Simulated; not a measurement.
# SrSi: further runs on the relaxed cell

An exercise on one series of results from a longer session: the logs are not shown, and one member is left open.

Method: DFT PBE, scalar-relativistic, plane waves, PAW.

## The system as given

Symmetry: Cmcm, No. 63, orthorhombic system. The conventional cell has a = 4.816 Å, b = 11.381 Å, c = 4.048 Å, α = 90.00°, β = 90.00°, γ = 90.00°. Sr (site symmetry m2m) is surrounded by 7 Si at 3.26 to 3.38 Å. Si (site symmetry m2m) is surrounded by 2 Si at 2.49 Å and 7 Sr at 3.26 to 3.38 Å.

Coordinates:

```cif
data_structure
_symmetry_space_group_name_H-M 'P 1'
_symmetry_Int_Tables_number 1
_cell_length_a 6.1789
_cell_length_b 6.1789
_cell_length_c 4.0477
_cell_angle_alpha 90.000
_cell_angle_beta 90.000
_cell_angle_gamma 134.130
_cell_volume 110.92
loop_
_atom_site_label
_atom_site_type_symbol
_atom_site_fract_x
_atom_site_fract_y
_atom_site_fract_z
_atom_site_occupancy
Sr1 Sr 0.63929 0.36071 0.25000 1
Sr2 Sr 0.36071 0.63929 0.75000 1
Si1 Si 0.93604 0.06396 0.25000 1
Si2 Si 0.06396 0.93604 0.75000 1
```

It is the result of an earlier relaxation at this level (volume 27.73 Å³/atom; gap on the mesh: none (metal)).

Set-up of the first run:

Input file input.yaml:

```yaml
crystal:
  lattice:
    - [2.4078229162, -5.69041087, 0.0]
    - [2.4078229162, 5.69041087, 0.0]
    - [0.0, 0.0, 4.0477341768]
  atoms:
    - { symbol: Sr, position: [0.6392925434, 0.3607074566, 0.25] }
    - { symbol: Sr, position: [0.3607074566, 0.6392925434, 0.75] }
    - { symbol: Si, position: [0.9360438333, 0.0639561667, 0.25] }
    - { symbol: Si, position: [0.0639561667, 0.9360438333, 0.75] }
basis:
  ecutwfc: 420
kpoints:
  mp_grid: { grid: [10, 10, 10] }
hamiltonian:
  xc: pbesol
scf:
  occupations: { method: gaussian, width: 0.1 }
output:
  forces: true
  stress: true
  eigenvalues: true
relax:
  adjacent_minimum: "off"
  f_tol: 0.005
  max_steps: 50
  cell: { stress_tol: 0.05 }
```

Started as:

```
$ dft run input.yaml --threads 2 --pin off --max-ram 5120MiB --backend cpu --events-out ev --progress --plain --runs-dir out
```

Among the steps run: The cell under PBEsol; The cell under PBE+D3(BJ); The cell under LDA; The cell under r2SCAN.

One table of the session follows, with a row left open; its other results are not shown here.

| functional | a (Å) | b (Å) | c (Å) | volume (Å³/atom) |
| --- | --- | --- | --- | --- |
| PBE | 6.179 | 6.179 | 4.048 | 27.73 |
| PBEsol | 6.108 | 6.108 | 4.003 | 26.73 |
| PBE+D3(BJ) | 6.089 | 6.089 | 3.997 | 26.65 |
| LDA | 6.039 | 6.039 | 3.964 | 25.91 |
| r2SCAN | ? | ? | ? | ? |

Q: Estimate the row for r2SCAN from the others.

The run gave: a (Å): 6.153; b (Å): 6.153; c (Å): 4.054; volume (Å³/atom): 27.69. In the column «a (Å)» it lies between PBEsol (6.108) and PBE (6.179).

The volumes rise in the order LDA, PBE+D3(BJ), PBEsol, r2SCAN, PBE, over 7.0 %. r2SCAN comes nearest to the reported cell (+0.2 %).

Wall time of the runs with 4 atoms in the input, where recorded: PBEsol cell relaxation, 28 s; PBE+D3(BJ) cell relaxation, 29 s; LDA cell relaxation, 29 s; PBE cell relaxation, 30 s; r2SCAN cell relaxation, 52 s. They ran on 2 threads of Intel Xeon Platinum 8559C (Emerald Rapids). This isn't a like-for-like benchmark. The hosts were shared, so the times are rough. The program was a development build.
